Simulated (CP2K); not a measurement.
# CH7GaSSi (SMILES [SiH3][CH2][GaH][SH]): a chain of runs

We compute a geometry optimisation (GFN2-xTB), then a structure relaxation of CH7GaSSi. 

The results are computed with CP2K 2026.2.

4 further runs of the same task are left out: 4 set aside as unsound or not needed.

### 1 The structure to begin with

The species is CH7GaSSi (11 atoms), meant as a singlet with charge 0. SMILES: `[SiH3][CH2][GaH][SH]`. The shape comes from a force field and isn't a relaxed structure. This is one conformer, not always the lowest. The run starts from this shape.

Bond lengths: Si1–C2 1.800 Å, C2–Ga3 1.947 Å, Ga3–S4 2.360 Å, Si1–H5 1.511 Å, Si1–H6 1.505 Å, Si1–H7 1.498 Å, C2–H8 1.069 Å, C2–H9 1.152 Å, Ga3–H10 0.956 Å, S4–H11 1.495 Å. Some angles: Si1–C2–Ga3 133.3°, C2–Ga3–S4 101.2°, Si1–C2–H8 111.2°, Si1–C2–H9 108.5°, Ga3–C2–H8 95.1°, Ga3–C2–H9 98.0°, C2–Si1–H5 111.2°, C2–Si1–H6 111.9°, C2–Si1–H7 111.6°, C2–Ga3–H10 101.3°.

### 2 A structure relaxation at GFN2-xTB (run 1)

Input file molecule.xyz:

```xyz
11

Si    -0.719500     1.242200     0.388000
C      0.341300    -0.139700     0.842000
Ga     1.659200    -1.188800    -0.134400
S      0.451600    -1.739100    -2.086100
H     -1.645000     0.870000    -0.746600
H     -1.584100     1.687500     1.536100
H      0.080300     2.432200    -0.045000
H     -0.235600    -0.982500     1.156800
H      1.013800     0.188400     1.717700
H      1.675400    -0.732800    -0.974500
H     -0.972200    -1.694400    -1.633500
```

Input file job.inp:

```
&GLOBAL
 PROJECT_NAME job
 RUN_TYPE GEO_OPT
 PRINT_LEVEL LOW
&END
&FORCE_EVAL
 METHOD QS
 &DFT
  &QS
   METHOD XTB
   EPS_DEFAULT 1.0E-10
   &XTB
    GFN_TYPE TBLITE
    &TBLITE
     METHOD GFN2
    &END
    CHECK_ATOMIC_CHARGES F
   &END
  &END
  &POISSON
   PERIODIC NONE
   POISSON_SOLVER ANALYTIC
  &END
  &SCF
   SCF_GUESS ATOMIC
   EPS_SCF 1.0E-06
   MAX_SCF 150
   ADDED_MOS 8
   &DIAGONALIZATION
    ALGORITHM STANDARD
   &END
   &MIXING
    METHOD DIRECT_P_MIXING
    ALPHA 0.4
   &END
  &END
  &PRINT
   &MOMENTS
    PERIODIC F
    REFERENCE COM
    MAX_MOMENT 1
   &END
   &MULLIKEN OFF
   &END
   &HIRSHFELD OFF
   &END
  &END
 &END
 &SUBSYS
  &CELL
   ABC 11.3 12.2 11.8
   PERIODIC NONE
  &END
  &TOPOLOGY
   COORD_FILE_NAME molecule.xyz
   COORD_FILE_FORMAT XYZ
   &CENTER_COORDINATES
   &END
  &END
 &END
&END
&MOTION
 &GEO_OPT
  OPTIMIZER BFGS
  MAX_ITER 100
  MAX_FORCE 4.5E-04
  RMS_FORCE 3.0E-04
 &END
 &PRINT
  &TRAJECTORY
   &EACH
    GEO_OPT 1
   &END
  &END
  &FORCES ON
   &EACH
    GEO_OPT 1
   &END
  &END
  &RESTART OFF
  &END
  &RESTART_HISTORY OFF
  &END
 &END
&END
```

On the command line:

```console
$ OMP_NUM_THREADS=1 cp2k.psmp -i job.inp -o job.out
```

What it wrote:

```text
CP2K| version string:                                       CP2K version 2026.2
 CP2K| Input file name                                                   job.inp

 GLOBAL| Basis set file name                                           BASIS_SET
 GLOBAL| Potential file name                                           POTENTIAL
 GLOBAL| Coordinate file name                                       molecule.xyz
 GLOBAL| Method name                                                        CP2K
 GLOBAL| Project name                                                        job
 GLOBAL| Run type                                                        GEO_OPT
 GLOBAL| FFT library                                                       FFTW3
 GLOBAL| Diagonalization library                                       ScaLAPACK
 GLOBAL| Global print level                                                  LOW
 GLOBAL| Total number of message passing processes                             1
 GLOBAL| Number of threads for this process                                    1
 GLOBAL| CPU model name                                                  UNKNOWN

 GENERATE|  Preliminary Number of Bonds generated:                             0
 GENERATE|  Achieved consistency in connectivity generation.

                  #####   #####        #     #   #     #       #
                 #     # #     #      #    ##### #     #   # #####  ####
                 #     # #           #       #   ###   #       #   #    #
                 #     #  #####     #        #   #  #  #   #   #   ######
                 #   # #       #   #         #   #   # #   #   #   #
                 #    #  #     #  #          #   #  #  # # #   #    #   #
                  #### #  #####  #           #   ###   ##  #   #     ###

                                   GFN2-xTB
                                 Version 0.0

 TOTAL NUMBERS AND MAXIMUM NUMBERS

  Total number of            - Atomic kinds:                                   5
                             - Atoms:                                         11
                             - Shell sets:                                    18
                             - Shells:                                        18
                             - Primitive Cartesian functions:                 62
                             - Cartesian basis functions:                     41
                             - Spherical basis functions:                     38

  Maximum angular momentum of the orbital basis functions:                     2

 SCF PARAMETERS         Density guess:                                    ATOMIC
                        --------------------------------------------------------
                        max_scf:                                             150
                        max_scf_history:                                       0
                        max_diis:                                              4
                        --------------------------------------------------------
                        eps_scf:                                        1.00E-06
                        eps_scf_history:                                0.00E+00
                        eps_diis:                                       1.00E-01
                        eps_eigval:                                     1.00E-05
                        --------------------------------------------------------
                        level_shift [a.u.]:                             0.000000
                        added MOs                                        26    0
                        --------------------------------------------------------
                        Mixing method:                           DIRECT_P_MIXING
                        --------------------------------------------------------
                        Smear method:                                FERMI_DIRAC
                        Electronic temperature [K]:                        300.0
                        Electronic temperature [a.u.]:                  9.50E-04
                        Accuracy threshold:                             1.00E-06
                        --------------------------------------------------------
                        No outer SCF

 BFGS| Use rational function optimization for step estimation:                NO
 BFGS| Use model Hessian for initial guess:                                  YES
 BFGS| Restart Hessian:                                                       NO
 BFGS| Trust radius:                                                       0.472

 *******************************************************************************
 ***                     STARTING GEOMETRY OPTIMIZATION                      ***
 ***                                   BFGS                                  ***
 *******************************************************************************

 Extrapolation method: initial_guess

 Number of electrons:                                                         24
 Number of occupied orbitals:                                                 12
 Number of molecular orbitals:                                                38

 Number of orbital functions:                                                 38
 Number of independent orbital functions:                                     38

 SCF WAVEFUNCTION OPTIMIZATION

[... 38 lines left out ...]
 TB_DIPOLE| Moment [Debye]         -0.25053503       0.98391847       1.12045412
[... 73 lines left out ...]
 OPT| Total energy [hartree]                                      -11.7698730192
[... 73 lines left out ...]
  Total energy (extrapolated to T->0):                        -11.82206804938589
[... 77 lines left out ...]
  Electrostatic energy:                                         0.03927132992219
[... 42 lines left out ...]
 OPT| Convergence limit for RMS gradient                            0.0003000000
[... 70 lines left out ...]
 OPT| Convergence limit for maximum step size                       0.0030000000
[... 60 lines left out ...]
 TB_DIPOLE| Dipole type                                             non-periodic
[... 72 lines left out ...]
  Self-consistent dispersion energy:                           -0.00772983709687
[... 42 lines left out ...]
 OPT| RMS gradient is converged                                               NO
[... 70 lines left out ...]
 OPT| Maximum step size is converged                                          NO
[... 60 lines left out ...]
 TB_DIPOLE| Ref. Point [Bohr]      11.64272362       9.60542477      10.51019651
[... 73 lines left out ...]
  Non-self consistent dispersion energy:                        0.00001360833742
[... 60 lines left out ...]
  Step     Update method      Time    Convergence         Total energy    Change
[... 52 lines left out ...]
 OPT| Convergence limit for RMS step size                           0.0015000000
[... 58 lines left out ...]
 TB_DIPOLE| Moment [a.u.]          -0.72157296       0.91224709       0.82375861
[... 72 lines left out ...]
  Electronic entropic energy:                                  -0.00000000000000
[... 72 lines left out ...]
  *** SCF run converged in    11 steps ***
[... 39 lines left out ...]
 OPT| RMS step size is converged                                              NO
[... 57 lines left out ...]
 TB_DIPOLE| Moment [Debye]         -1.87958789       2.30439675       2.01163373
[... 72 lines left out ...]
  Fermi energy:                                                -0.28126080739676
[... 39 lines left out ...]
  Total energy:                                               -11.88536160350751
[... 70 lines left out ...]
  Repulsive potential energy:                                   0.09287222295894
[... 40 lines left out ...]
 OPT| Maximum gradient is converged                                          YES
[... 59 lines left out ...]
 OPT| Total energy [hartree]                                      -11.8853649543
[... 65 lines left out ...]
  Total energy (extrapolated to T->0):                        -11.88536595843906
[... 70 lines left out ...]
  Electrostatic energy:                                         0.03593599919956
[... 42 lines left out ...]
 OPT| Convergence limit for RMS gradient                            0.0003000000
[... 66 lines left out ...]
 OPT| Convergence limit for maximum step size                       0.0030000000
[... 57 lines left out ...]
 TB_DIPOLE| Dipole type                                             non-periodic
[... 69 lines left out ...]
  Self-consistent dispersion energy:                           -0.00758911252088
[... 42 lines left out ...]
 OPT| RMS gradient is converged                                              YES
[... 66 lines left out ...]
 OPT| Maximum step size is converged                                          NO
[... 57 lines left out ...]
 TB_DIPOLE| Ref. Point [Bohr]      11.37384881       9.76564914      10.15778260
[... 69 lines left out ...]
  Non-self consistent dispersion energy:                        0.00001459893459
[... 60 lines left out ...]
  Step     Update method      Time    Convergence         Total energy    Change
[... 50 lines left out ...]
 OPT| Convergence limit for RMS step size                           0.0015000000
[... 55 lines left out ...]
 TB_DIPOLE| Moment [a.u.]          -0.66628715       0.63846657       1.03659804
[... 70 lines left out ...]
  Electronic entropic energy:                                  -0.00000000000000
[... 69 lines left out ...]
  *** SCF run converged in     8 steps ***
[... 39 lines left out ...]
 OPT| RMS step size is converged                                              NO
[... 53 lines left out ...]
 TB_DIPOLE| Moment [Debye]         -1.69031049       1.62381917       2.63497776
[... 68 lines left out ...]
  Fermi energy:                                                -0.27801828949952

  Total energy:                                               -11.88538189334709
  Total energy (extrapolated to T->0):                        -11.88538189334709

 TB_DIPOLE| Dipole type                                             non-periodic
 TB_DIPOLE| Ref. Point [Bohr]      11.37491496       9.76341901      10.16011536
 TB_DIPOLE| Moment [a.u.]          -0.66506455       0.63888663       1.03658554
 TB_DIPOLE| Moment [Debye]         -1.69042531       1.62388769       2.63473738
 TB_DIPOLE| Derivative [a.u.]       0.00000000       0.00000000       0.00000000

 ENERGY| Total FORCE_EVAL ( QS ) energy [hartree]            -11.885381893347089

 OPT| **************************************************************************
 OPT| Step number                                                            100
 OPT| Optimization method                                                   BFGS
 OPT| Total energy [hartree]                                      -11.8853818933
 OPT| Effective energy change [hartree]                            -0.0000000131
 OPT| Predicted energy change [hartree]                            -0.0000000109
 OPT| Scaling factor                                                0.2418098467
 OPT| Step size                                                     0.0013451910
 OPT| Trust radius                                                  0.4724315332
 OPT| Decrease in energy                                                     YES
 OPT| Used time [s]                                                        0.042
 OPT|
 OPT| Maximum step size                                             0.0013451910
 OPT| Convergence limit for maximum step size                       0.0030000000
 OPT| Maximum step size is converged                                         YES
 OPT|
 OPT| RMS step size                                                 0.0006183261
 OPT| Convergence limit for RMS step size                           0.0015000000
 OPT| RMS step size is converged                                             YES
 OPT|
 OPT| Maximum gradient                                              0.0000183164
 OPT| Convergence limit for maximum gradient                        0.0004500000
 OPT| Maximum gradient is converged                                          YES
 OPT|
 OPT| RMS gradient                                                  0.0000069572
 OPT| Convergence limit for RMS gradient                            0.0003000000
 OPT| RMS gradient is converged                                              YES
 OPT| **************************************************************************
 OPT| Estimated peak process memory after this step [MiB]                    141

 *******************************************************************************
 ***                    GEOMETRY OPTIMIZATION COMPLETED                      ***
 *******************************************************************************

 write_final_structure: Optimization converged, writing XYZ file gladly:
  job-FINAL-1_100.xyz

 write_final_structure: Optimization converged, writing CIF file gladly:
  job-FINAL-1_100.cif

 write_final_structure: Done!

                    Reevaluating energy at the minimum

 Extrapolation method: ASPC

 Number of electrons:                                                         24
 Number of occupied orbitals:                                                 12
 Number of molecular orbitals:                                                38

 Number of orbital functions:                                                 38
 Number of independent orbital functions:                                     38

 SCF WAVEFUNCTION OPTIMIZATION

  Step     Update method      Time    Convergence         Total energy    Change
  ------------------------------------------------------------------------------
     1 TBLite/Diag 0.40E+00    0.0     0.00000041       -11.8853818933 -1.19E+01

  *** SCF run converged in     1 steps ***

  Core Hamiltonian energy:                                    -12.00638765604723
  Repulsive potential energy:                                   0.09262178806079
  Electrostatic energy:                                         0.03595295119031
  Self-consistent dispersion energy:                           -0.00758358181692
  Non-self consistent dispersion energy:                        0.00001460526613
  Correction for halogen bonding:                               0.00000000000000
  Electronic entropic energy:                                  -0.00000000000000
  Fermi energy:                                                -0.27801827357183

  Total energy:                                               -11.88538189334693
  Total energy (extrapolated to T->0):                        -11.88538189334693

 TB_DIPOLE| Dipole type                                             non-periodic
 TB_DIPOLE| Ref. Point [Bohr]      11.37491496       9.76341901      10.16011536
 TB_DIPOLE| Moment [a.u.]          -0.66506290       0.63888473       1.03658461
 TB_DIPOLE| Moment [Debye]         -1.69042112       1.62388284       2.63473502
 TB_DIPOLE| Derivative [a.u.]       0.00000000       0.00000000       0.00000000

 ENERGY| Total FORCE_EVAL ( QS ) energy [hartree]            -11.885381893346928

 MEMORY| Estimated peak process memory [MiB]                                 141

 -------------------------------------------------------------------------------
 -                                                                             -
 -                                T I M I N G                                  -
 -                                                                             -
 -------------------------------------------------------------------------------
 SUBROUTINE                       CALLS  ASD         SELF TIME        TOTAL TIME
                                MAXIMUM       AVERAGE  MAXIMUM  AVERAGE  MAXIMUM
 CP2K                                 1  1.0    0.004    0.004    5.432    5.432
 cp_geo_opt                           1  2.0    0.000    0.000    5.419    5.419
 geoopt_bfgs                          1  3.0    0.026    0.026    5.419    5.419
 cp_eval_at                         102  4.0    0.021    0.021    5.314    5.314
 qs_forces                          101  5.0    0.014    0.014    5.276    5.276
 qs_energies                        102  6.0    0.007    0.007    4.669    4.669
 scf_env_do_scf                     102  7.0    0.004    0.004    3.586    3.586
 scf_env_do_scf_inner_loop         1026  8.0    0.488    0.488    3.575    3.575
 qs_scf_new_mos                    1026  9.0    0.018    0.018    2.191    2.191
 cp_dbcsr_plus_fm_fm_t             1229 10.8    0.022    0.022    1.276    1.276
 calculate_dm_sparse               1128 10.0    0.010    0.010    1.183    1.183
 dbcsr_multiply_generic            1724 12.0    0.077    0.077    1.163    1.163
 rebuild_ks_matrix                 1127  9.7    0.003    0.003    0.871    0.871
 build_tblite_ks_matrix            1127 10.7    0.819    0.819    0.869    0.869
 qs_ks_update_qs_env               1026  9.0    0.007    0.007    0.669    0.669
 -------------------------------------------------------------------------------

 -------------------------------------------------------------------------------
```

Wall time 6 s (1 thread of Arm Neoverse N1, shared host); peak memory 0.14 GiB.

Step by step:

```
step  energy from the first frame kept (eV)  largest force (eV/Å)
   1                                 0.0000                5.5043
   6                                -2.6670                1.3197
  11                                -3.0071                0.2623
  16                                -3.0543                0.2026
  21                                -3.1039                0.1468
  26                                -3.1174                0.2292
  31                                -3.1281                0.0476
  36                                -3.1316                0.0343
  41                                -3.1330                0.0344
  46                                -3.1341                0.0144
  51                                -3.1344                0.0184
  56                                -3.1367                0.0632
  61                                -3.1388                0.0314
  66                                -3.1406                0.0306
  71                                -3.1412                0.0207
  76                                -3.1418                0.0283
  81                                -3.1423                0.0180
  86                                -3.1427                0.0156
  91                                -3.1429                0.0160
  96                                -3.1431                0.0044
 101                                -3.1432                0.0012
```

After the run. Bond lengths: Si1–C2 1.906 Å, C2–Ga3 2.034 Å, Ga3–S4 2.226 Å, Si1–H5 1.472 Å, Si1–H6 1.466 Å, Si1–H7 1.470 Å, C2–H8 1.096 Å, C2–H9 1.092 Å, Ga3–H10 1.584 Å, S4–H11 1.331 Å. Some angles: Si1–C2–Ga3 110.8°, C2–Ga3–S4 121.2°, Si1–C2–H8 109.6°, Si1–C2–H9 110.2°, Ga3–C2–H8 109.3°, Ga3–C2–H9 109.3°, C2–Si1–H5 109.0°, C2–Si1–H6 109.3°, C2–Si1–H7 109.0°, C2–Ga3–H10 123.7°.

(Part 1 of 2 ends here.)
